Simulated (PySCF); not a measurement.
# CH8NPSSi: core binding energies at several levels of theory, part 2 of 4

PySCF 2.14.0. Atoms count from 0. Earlier steps stand in the parts before.

## (5) X-ray photoelectron lines: PBE0, X2C

The job: settings as JSON, then the geometry in Å.

```
{"job": {"kind": "xps", "xc": "PBE0"}, "charge": 0, "multiplicity": 1}
C     -1.898084    -0.977732    -0.455391
S     -0.704596    -0.491382    -1.746265
Si     0.752149     0.469170    -0.510980
N      0.018835     1.709780     0.440198
P      1.573417    -1.015088     0.990474
H     -2.855709    -1.177375    -0.953888
H     -2.026694    -0.159727     0.267208
H     -1.565652    -1.885215     0.067327
H      1.775375     0.930169    -1.500213
H      0.311050     1.887918     1.393561
H     -0.378728     2.534668     0.004888
H      2.645404    -0.164013     1.409262
H      2.364959    -1.675041     0.002779
```

Level: delta-SCF UKS PBE0, pcX-2 on the ionised atom, pcseg-1 elsewhere, spin-free X2C.

The program printed:

```text
ground state, core basis on atom 0 (C), 153 functions
  cycle   1  E = -1128.48293578  |g| = 3.91e-01
  cycle   2  E = -1128.46662250  |g| = 4.81e-01
  cycle   3  E = -1128.52131299  |g| = 5.29e-02
  cycle   4  E = -1128.52198333  |g| = 1.85e-02
  cycle   5  E = -1128.52208546  |g| = 5.08e-03
  cycle   6  E = -1128.52209407  |g| = 9.47e-04
  cycle   7  E = -1128.52209325  |g| = 3.24e-04
  E(ground) = -1128.52186752 Eh
hole in C 1s of atom 0
  cycle   1  E = -1117.27612180  |g| = 1.51e+00
  cycle   2  E = -1116.60079242  |g| = 1.79e+00
  cycle   3  E = -1117.79375150  |g| = 3.11e-01
  cycle   4  E = -1117.83671850  |g| = 1.00e-01
  cycle   5  E = -1117.84182674  |g| = 3.68e-02
  cycle   6  E = -1117.84246174  |g| = 9.61e-03
  cycle   7  E = -1117.84251297  |g| = 2.80e-03
  cycle   8  E = -1117.84252178  |g| = 1.54e-03
  cycle   9  E = -1117.84252522  |g| = 4.33e-04
  E(ion) = -1117.84231447 Eh   <S^2> = 0.7661   hole on atom = 1.000   binding energy = 290.605 eV
ground state, core basis on atom 1 (S), 164 functions
  cycle   1  E = -1128.65819639  |g| = 2.77e-01
  cycle   2  E = -1128.65827967  |g| = 3.00e-02
  cycle   3  E = -1128.65827711  |g| = 2.21e-02
  cycle   4  E = -1128.65837032  |g| = 4.90e-03
  cycle   5  E = -1128.65837811  |g| = 8.72e-04
  cycle   6  E = -1128.65837845  |g| = 8.38e-05
  E(ground) = -1128.65836037 Eh
hole in S 1s of atom 1
  cycle   1  E = -1036.53878778  |g| = 5.13e+00
  cycle   2  E = -1036.50458649  |g| = 2.24e+00
  cycle   3  E = -1037.00664021  |g| = 1.11e+00
  cycle   4  E = -1037.72333533  |g| = 2.35e-01
  cycle   5  E = -1037.74697840  |g| = 1.20e-01
  cycle   6  E = -1037.75383503  |g| = 2.75e-02
  cycle   7  E = -1037.75414296  |g| = 9.09e-03
  cycle   8  E = -1037.75418346  |g| = 1.93e-03
  cycle   9  E = -1037.75418554  |g| = 5.82e-04
  cycle  10  E = -1037.75418570  |g| = 1.73e-04
  E(ion) = -1037.75413668 Eh   <S^2> = 0.7516   hole on atom = 1.000   binding energy = 2473.630 eV
hole in S 2p of atom 1
  cycle   1  E = -1122.02869284  |g| = 1.52e+00
  cycle   2  E = -1121.99806185  |g| = 1.19e+00
  cycle   3  E = -1122.44012909  |g| = 2.18e-01
  cycle   4  E = -1122.46367483  |g| = 1.05e-01
  cycle   5  E = -1122.46855944  |g| = 3.81e-02
  cycle   6  E = -1122.46925223  |g| = 4.67e-03
  cycle   7  E = -1122.46926484  |g| = 1.41e-03
  cycle   8  E = -1122.46926577  |g| = 4.75e-04
  E(ion) = -1122.46925138 Eh   <S^2> = 0.7522   hole on atom = 1.001   binding energy = 168.414 eV
  2p3/2 = 168.104 eV   2p1/2 = 169.328 eV
ground state, core basis on atom 2 (Si), 164 functions
  cycle   1  E = -1128.59361962  |g| = 2.10e-01
  cycle   2  E = -1128.59363604  |g| = 3.57e-02
  cycle   3  E = -1128.59359409  |g| = 3.21e-02
  cycle   4  E = -1128.59386220  |g| = 4.70e-03
  cycle   5  E = -1128.59387095  |g| = 8.28e-04
  cycle   6  E = -1128.59386868  |g| = 8.06e-05
  E(ground) = -1128.59364562 Eh
hole in Si 1s of atom 2
  cycle   1  E = -1059.70750713  |g| = 4.39e+00
  cycle   2  E = -1059.65967676  |g| = 2.15e+00
  cycle   3  E = -1060.21840749  |g| = 9.29e-01
  cycle   4  E = -1060.74139244  |g| = 3.00e-01
  cycle   5  E = -1060.79934845  |g| = 5.35e-02
  cycle   6  E = -1060.80041307  |g| = 3.13e-02
  cycle   7  E = -1060.80093541  |g| = 6.39e-03
  cycle   8  E = -1060.80095399  |g| = 1.94e-03
  cycle   9  E = -1060.80095553  |g| = 4.05e-04
  E(ion) = -1060.80077365 Eh   <S^2> = 0.7520   hole on atom = 1.000   binding energy = 1844.738 eV
hole in Si 2p of atom 2
  cycle   1  E = -1124.32342941  |g| = 1.24e+00
  cycle   2  E = -1124.04610500  |g| = 1.22e+00
  cycle   3  E = -1124.59422265  |g| = 3.27e-01
  cycle   4  E = -1124.66337836  |g| = 7.73e-02
  cycle   5  E = -1124.66684144  |g| = 2.70e-02
  cycle   6  E = -1124.66729477  |g| = 5.11e-03
  cycle   7  E = -1124.66730809  |g| = 1.87e-03
  cycle   8  E = -1124.66731017  |g| = 6.27e-04
  cycle   9  E = -1124.66730972  |g| = 1.85e-04
  E(ion) = -1124.66711267 Eh   <S^2> = 0.7525   hole on atom = 1.002   binding energy = 106.846 eV
  2p3/2 = 106.668 eV   2p1/2 = 107.285 eV
ground state, core basis on atom 3 (N), 153 functions
  cycle   1  E = -1128.53494695  |g| = 7.29e-02
  cycle   2  E = -1128.53491777  |g| = 1.97e-02
  cycle   3  E = -1128.53487300  |g| = 2.45e-02
  cycle   4  E = -1128.53500664  |g| = 1.06e-03
  cycle   5  E = -1128.53500742  |g| = 1.98e-04
  E(ground) = -1128.53503091 Eh
hole in N 1s of atom 3
  cycle   1  E = -1112.97996900  |g| = 1.87e+00
  cycle   2  E = -1112.54891369  |g| = 1.90e+00
  cycle   3  E = -1113.63274145  |g| = 3.20e-01
  cycle   4  E = -1113.66406764  |g| = 1.54e-01
  cycle   5  E = -1113.68019115  |g| = 2.79e-02
  cycle   6  E = -1113.68064417  |g| = 4.52e-03
  cycle   7  E = -1113.68065891  |g| = 1.85e-03
  cycle   8  E = -1113.68066148  |g| = 7.45e-04
  cycle   9  E = -1113.68066084  |g| = 3.70e-04
  E(ion) = -1113.68070768 Eh   <S^2> = 0.7604   hole on atom = 1.000   binding energy = 404.207 eV
ground state, core basis on atom 4 (P), 164 functions
  cycle   1  E = -1128.61595223  |g| = 2.42e-01
  cycle   2  E = -1128.61596464  |g| = 3.24e-02
  cycle   3  E = -1128.61586147  |g| = 3.52e-02
  cycle   4  E = -1128.61611935  |g| = 5.67e-03
  cycle   5  E = -1128.61612542  |g| = 6.98e-04
  cycle   6  E = -1128.61612492  |g| = 1.14e-04
  E(ground) = -1128.61616443 Eh
hole in P 1s of atom 4
  cycle   1  E = -1048.55754701  |g| = 4.76e+00
  cycle   2  E = -1047.44831398  |g| = 2.33e+00
  cycle   3  E = -1045.03578731  |g| = 2.03e+00
  cycle   4  E = -1049.67060742  |g| = 2.50e-01
  cycle   5  E = -1049.67506562  |g| = 2.38e-01
  cycle   6  E = -1049.70456940  |g| = 2.71e-02
  cycle   7  E = -1049.70497383  |g| = 7.66e-03
  cycle   8  E = -1049.70500345  |g| = 2.34e-03
  cycle   9  E = -1049.70500570  |g| = 1.14e-03
  cycle  10  E = -1049.70500764  |g| = 2.38e-04
  E(ion) = -1049.70505869 Eh   <S^2> = 0.7519   hole on atom = 1.000   binding energy = 2147.281 eV
hole in P 2p of atom 4
  cycle   1  E = -1123.23190034  |g| = 1.36e+00
  cycle   2  E = -1122.78709152  |g| = 1.31e+00
  cycle   3  E = -1123.49859590  |g| = 3.90e-01
  cycle   4  E = -1123.61141601  |g| = 9.27e-02
  cycle   5  E = -1123.61593756  |g| = 4.48e-02
  cycle   6  E = -1123.61707384  |g| = 1.25e-02
  cycle   7  E = -1123.61715648  |g| = 3.87e-03
  cycle   8  E = -1123.61716494  |g| = 1.28e-03
  cycle   9  E = -1123.61716526  |g| = 4.13e-04
  E(ion) = -1123.61720528 Eh   <S^2> = 0.7528   hole on atom = 1.002   binding energy = 136.029 eV
  2p3/2 = 135.793 eV   2p1/2 = 136.674 eV
```

Wall time 61 s (1 thread of Arm Neoverse V1, shared host); peak memory 0.66 GiB.

The holes in one table. −ε is the ground-state orbital energy:

| hole | stands for | environment | ΔSCF (eV; 2p as the shell's mean) | −ε (eV) | ⟨S²⟩ |
| --- | --- | --- | --- | --- | --- |
| C1s on C0 | C0 | methyl carbon bonded to S | 290.61 | 279.0 | 0.766 |
| S1s on S1 | S1 | sulfur bonded to C, Si | 2473.63 | 2429.4 | 0.752 |
| S2p on S1 | S1 | sulfur bonded to C, Si | 168.51 | 161.1 | 0.752 |
| Si1s on Si2 | Si2 | silicon bonded to N, P, S, H | 1844.74 | 1807.5 | 0.752 |
| Si2p on Si2 | Si2 | silicon bonded to N, P, S, H | 106.87 | 100.2 | 0.752 |
| N1s on N3 | N3 | nitrogen bonded to Si, 2 H | 404.21 | 391.4 | 0.760 |
| P1s on P4 | P4 | phosphorus bonded to Si, 2 H | 2147.28 | 2106.3 | 0.752 |
| P2p on P4 | P4 | phosphorus bonded to Si, 2 H | 136.09 | 128.9 | 0.753 |

With the spin-orbit splitting: S1 2p3/2 168.10, 2p1/2 169.33 eV; Si2 2p3/2 106.67, 2p1/2 107.29 eV; P4 2p3/2 135.79, 2p1/2 136.67 eV. The table gives each 2p level as the mean over the whole 2p shell (two parts 2p3/2, one part 2p1/2), which differs a little from the single hole in the log.

## (6) Core-electron binding energies: PBE, X2C

The job, as its differences from that of step 5:

```diff
@@ -1,2 +1,2 @@
-{"job": {"kind": "xps", "xc": "PBE0"}, "charge": 0, "multiplicity": 1}
+{"job": {"kind": "xps", "xc": "PBE"}, "charge": 0, "multiplicity": 1}
 C     -1.898084    -0.977732    -0.455391
```

Level: delta-SCF UKS PBE, pcX-2 on the ionised atom, pcseg-1 elsewhere, spin-free X2C.

The program printed:

```text
ground state, core basis on atom 0 (C), 153 functions
  cycle   1  E = -1128.35595733  |g| = 5.29e-01
  cycle   2  E = -1128.21002210  |g| = 9.36e-01
  cycle   3  E = -1128.42258515  |g| = 1.12e-01
  cycle   4  E = -1128.42620964  |g| = 3.55e-02
  cycle   5  E = -1128.42652625  |g| = 1.45e-02
  cycle   6  E = -1128.42659763  |g| = 2.89e-03
  cycle   7  E = -1128.42660065  |g| = 9.81e-04
  cycle   8  E = -1128.42659954  |g| = 2.30e-04
  E(ground) = -1128.42629698 Eh
hole in C 1s of atom 0
  cycle   1  E = -1117.19455293  |g| = 1.52e+00
  cycle   2  E = -1114.33661144  |g| = 2.61e+00
  cycle   3  E = -1117.37283848  |g| = 7.28e-01
  cycle   4  E = -1117.63236262  |g| = 4.62e-01
  cycle   5  E = -1117.74691612  |g| = 1.74e-01
  cycle   6  E = -1117.75912549  |g| = 7.76e-02
  cycle   7  E = -1117.76197925  |g| = 1.86e-02
  cycle   8  E = -1117.76215127  |g| = 4.06e-03
  cycle   9  E = -1117.76216263  |g| = 6.89e-04
  cycle  10  E = -1117.76216320  |g| = 4.03e-04
  E(ion) = -1117.76187508 Eh   <S^2> = 0.7629   hole on atom = 1.000   binding energy = 290.194 eV
ground state, core basis on atom 1 (S), 164 functions
  cycle   1  E = -1128.56346440  |g| = 3.54e-01
  cycle   2  E = -1128.56350840  |g| = 4.63e-02
  cycle   3  E = -1128.56335324  |g| = 4.21e-02
  cycle   4  E = -1128.56370863  |g| = 1.06e-02
  cycle   5  E = -1128.56374212  |g| = 2.77e-03
  cycle   6  E = -1128.56374497  |g| = 4.11e-04
  E(ground) = -1128.56368278 Eh
hole in S 1s of atom 1
  cycle   1  E = -1036.48489186  |g| = 5.17e+00
  cycle   2  E = -1034.41998708  |g| = 2.92e+00
  cycle   3  E = -1023.20899746  |g| = 3.14e+00
  cycle   4  E = -1037.63152558  |g| = 2.93e-01
  cycle   5  E = -1037.62248233  |g| = 3.76e-01
  cycle   6  E = -1037.70253533  |g| = 1.18e-01
  cycle   7  E = -1037.70864731  |g| = 2.48e-02
  cycle   8  E = -1037.70896488  |g| = 1.04e-02
  cycle   9  E = -1037.70903563  |g| = 2.29e-03
  cycle  10  E = -1037.70903770  |g| = 9.43e-04
  cycle  11  E = -1037.70903847  |g| = 2.82e-04
  E(ion) = -1037.70894291 Eh   <S^2> = 0.7512   hole on atom = 1.000   binding energy = 2472.283 eV
hole in S 2p of atom 1
  cycle   1  E = -1121.94620713  |g| = 1.53e+00
  cycle   2  E = -1119.77802690  |g| = 2.02e+00
  cycle   3  E = -1121.82939459  |g| = 8.75e-01
  cycle   4  E = -1122.37566125  |g| = 1.45e-01
  cycle   5  E = -1122.37139918  |g| = 1.84e-01
  cycle   6  E = -1122.38910817  |g| = 3.35e-02
  cycle   7  E = -1122.38969144  |g| = 1.23e-02
  cycle   8  E = -1122.38977366  |g| = 3.85e-03
  cycle   9  E = -1122.38978140  |g| = 8.58e-04
  cycle  10  E = -1122.38978219  |g| = 1.87e-04
  E(ion) = -1122.38973340 Eh   <S^2> = 0.7513   hole on atom = 1.001   binding energy = 168.002 eV
  2p3/2 = 167.710 eV   2p1/2 = 168.949 eV
ground state, core basis on atom 2 (Si), 164 functions
  cycle   1  E = -1128.49820946  |g| = 2.69e-01
  cycle   2  E = -1128.49796415  |g| = 5.71e-02
  cycle   3  E = -1128.49722600  |g| = 6.84e-02
  cycle   4  E = -1128.49849551  |g| = 1.36e-02
  cycle   5  E = -1128.49855252  |g| = 2.56e-03
  cycle   6  E = -1128.49855540  |g| = 4.21e-04
  E(ground) = -1128.49825014 Eh
hole in Si 1s of atom 2
  cycle   1  E = -1059.64836189  |g| = 4.42e+00
  cycle   2  E = -1058.38295636  |g| = 2.82e+00
  cycle   3  E = -1059.11053371  |g| = 1.45e+00
  cycle   4  E = -1060.51876109  |g| = 5.91e-01
  cycle   5  E = -1060.72595474  |g| = 2.25e-01
  cycle   6  E = -1060.73928667  |g| = 1.55e-01
  cycle   7  E = -1060.75063437  |g| = 3.17e-02
  cycle   8  E = -1060.75115434  |g| = 1.31e-02
  cycle   9  E = -1060.75124989  |g| = 2.41e-03
  cycle  10  E = -1060.75125316  |g| = 7.06e-04
  cycle  11  E = -1060.75125297  |g| = 2.31e-04
  E(ion) = -1060.75101979 Eh   <S^2> = 0.7515   hole on atom = 1.000   binding energy = 1843.496 eV
hole in Si 2p of atom 2
  cycle   1  E = -1124.24009675  |g| = 1.25e+00
  cycle   2  E = -1123.19143780  |g| = 1.76e+00
  cycle   3  E = -1124.38740911  |g| = 5.22e-01
  cycle   4  E = -1124.56171503  |g| = 1.95e-01
  cycle   5  E = -1124.58112977  |g| = 1.00e-01
  cycle   6  E = -1124.58682740  |g| = 2.72e-02
  cycle   7  E = -1124.58716593  |g| = 7.72e-03
  cycle   8  E = -1124.58719764  |g| = 2.44e-03
  cycle   9  E = -1124.58720239  |g| = 5.45e-04
  cycle  10  E = -1124.58720289  |g| = 1.36e-04
  E(ion) = -1124.58694975 Eh   <S^2> = 0.7516   hole on atom = 1.002   binding energy = 106.432 eV
  2p3/2 = 106.254 eV   2p1/2 = 106.880 eV
ground state, core basis on atom 3 (N), 153 functions
  cycle   1  E = -1128.43928936  |g| = 9.17e-02
  cycle   2  E = -1128.43903853  |g| = 3.77e-02
  cycle   3  E = -1128.43863946  |g| = 5.56e-02
  cycle   4  E = -1128.43940055  |g| = 4.16e-03
  cycle   5  E = -1128.43940543  |g| = 8.80e-04
  cycle   6  E = -1128.43940304  |g| = 1.53e-04
  E(ground) = -1128.43943641 Eh
hole in N 1s of atom 3
  cycle   1  E = -1112.89562247  |g| = 1.88e+00
  cycle   2  E = -1108.21800730  |g| = 3.18e+00
  cycle   3  E = -1113.25486767  |g| = 6.59e-01
  cycle   4  E = -1113.34990986  |g| = 5.79e-01
  cycle   5  E = -1113.57541566  |g| = 1.79e-01
  cycle   6  E = -1113.59564654  |g| = 6.10e-02
  cycle   7  E = -1113.59816505  |g| = 1.85e-02
  cycle   8  E = -1113.59839659  |g| = 3.28e-03
  cycle   9  E = -1113.59840259  |g| = 1.06e-03
  cycle  10  E = -1113.59840214  |g| = 4.79e-04
  E(ion) = -1113.59846773 Eh   <S^2> = 0.7585   hole on atom = 1.000   binding energy = 403.843 eV
ground state, core basis on atom 4 (P), 164 functions
  cycle   1  E = -1128.52098349  |g| = 3.09e-01
  cycle   2  E = -1128.52097325  |g| = 4.32e-02
  cycle   3  E = -1128.52062251  |g| = 5.20e-02
  cycle   4  E = -1128.52115836  |g| = 1.59e-02
  cycle   5  E = -1128.52120821  |g| = 2.31e-03
  cycle   6  E = -1128.52121140  |g| = 5.54e-04
  cycle   7  E = -1128.52121160  |g| = 8.92e-05
  E(ground) = -1128.52123907 Eh
hole in P 1s of atom 4
  cycle   1  E = -1048.50102298  |g| = 4.79e+00
  cycle   2  E = -1044.14679639  |g| = 3.21e+00
  cycle   3  E = -1033.02990443  |g| = 3.19e+00
  cycle   4  E = -1049.58306682  |g| = 3.60e-01
  cycle   5  E = -1049.52487767  |g| = 4.97e-01
  cycle   6  E = -1049.65070843  |g| = 9.62e-02
  cycle   7  E = -1049.65667842  |g| = 3.52e-02
  cycle   8  E = -1049.65708930  |g| = 2.38e-02
  cycle   9  E = -1049.65743710  |g| = 8.52e-03
  cycle  10  E = -1049.65747893  |g| = 1.67e-03
  cycle  11  E = -1049.65747889  |g| = 5.42e-04
  cycle  12  E = -1049.65748007  |g| = 2.08e-04
  E(ion) = -1049.65753568 Eh   <S^2> = 0.7514   hole on atom = 1.000   binding energy = 2145.991 eV
hole in P 2p of atom 4
  cycle   1  E = -1123.14882672  |g| = 1.38e+00
  cycle   2  E = -1118.94550841  |g| = 2.38e+00
  cycle   3  E = -1122.79448598  |g| = 1.03e+00
  cycle   4  E = -1123.51269654  |g| = 1.75e-01
  cycle   5  E = -1123.51080801  |g| = 2.11e-01
  cycle   6  E = -1123.53442476  |g| = 6.44e-02
  cycle   7  E = -1123.53708174  |g| = 1.44e-02
  cycle   8  E = -1123.53722269  |g| = 4.44e-03
  cycle   9  E = -1123.53723225  |g| = 1.89e-03
  cycle  10  E = -1123.53723385  |g| = 5.02e-04
  cycle  11  E = -1123.53723345  |g| = 1.06e-04
  E(ion) = -1123.53727151 Eh   <S^2> = 0.7517   hole on atom = 1.002   binding energy = 135.621 eV
  2p3/2 = 135.393 eV   2p1/2 = 136.285 eV
```

Wall time 31 s (1 thread of Arm Neoverse V1, shared host); peak memory 0.59 GiB.

The holes in one table. −ε is the ground-state orbital energy:

| hole | stands for | environment | ΔSCF (eV; 2p as the shell's mean) | −ε (eV) | ⟨S²⟩ |
| --- | --- | --- | --- | --- | --- |
| C1s on C0 | C0 | methyl carbon bonded to S | 290.19 | 269.8 | 0.763 |
| S1s on S1 | S1 | sulfur bonded to C, Si | 2472.28 | 2402.6 | 0.751 |
| S2p on S1 | S1 | sulfur bonded to C, Si | 168.12 | 154.4 | 0.751 |
| Si1s on Si2 | Si2 | silicon bonded to N, P, S, H | 1843.50 | 1784.2 | 0.752 |
| Si2p on Si2 | Si2 | silicon bonded to N, P, S, H | 106.46 | 94.7 | 0.752 |
| N1s on N3 | N3 | nitrogen bonded to Si, 2 H | 403.84 | 380.5 | 0.758 |
| P1s on P4 | P4 | phosphorus bonded to Si, 2 H | 2145.99 | 2081.3 | 0.751 |
| P2p on P4 | P4 | phosphorus bonded to Si, 2 H | 135.69 | 122.7 | 0.752 |

With the spin-orbit splitting: S1 2p3/2 167.71, 2p1/2 168.95 eV; Si2 2p3/2 106.25, 2p1/2 106.88 eV; P4 2p3/2 135.39, 2p1/2 136.28 eV. The table gives each 2p level as the mean over the whole 2p shell (two parts 2p3/2, one part 2p1/2), which differs a little from the single hole in the log.

(Part 2 of 4 ends here.)
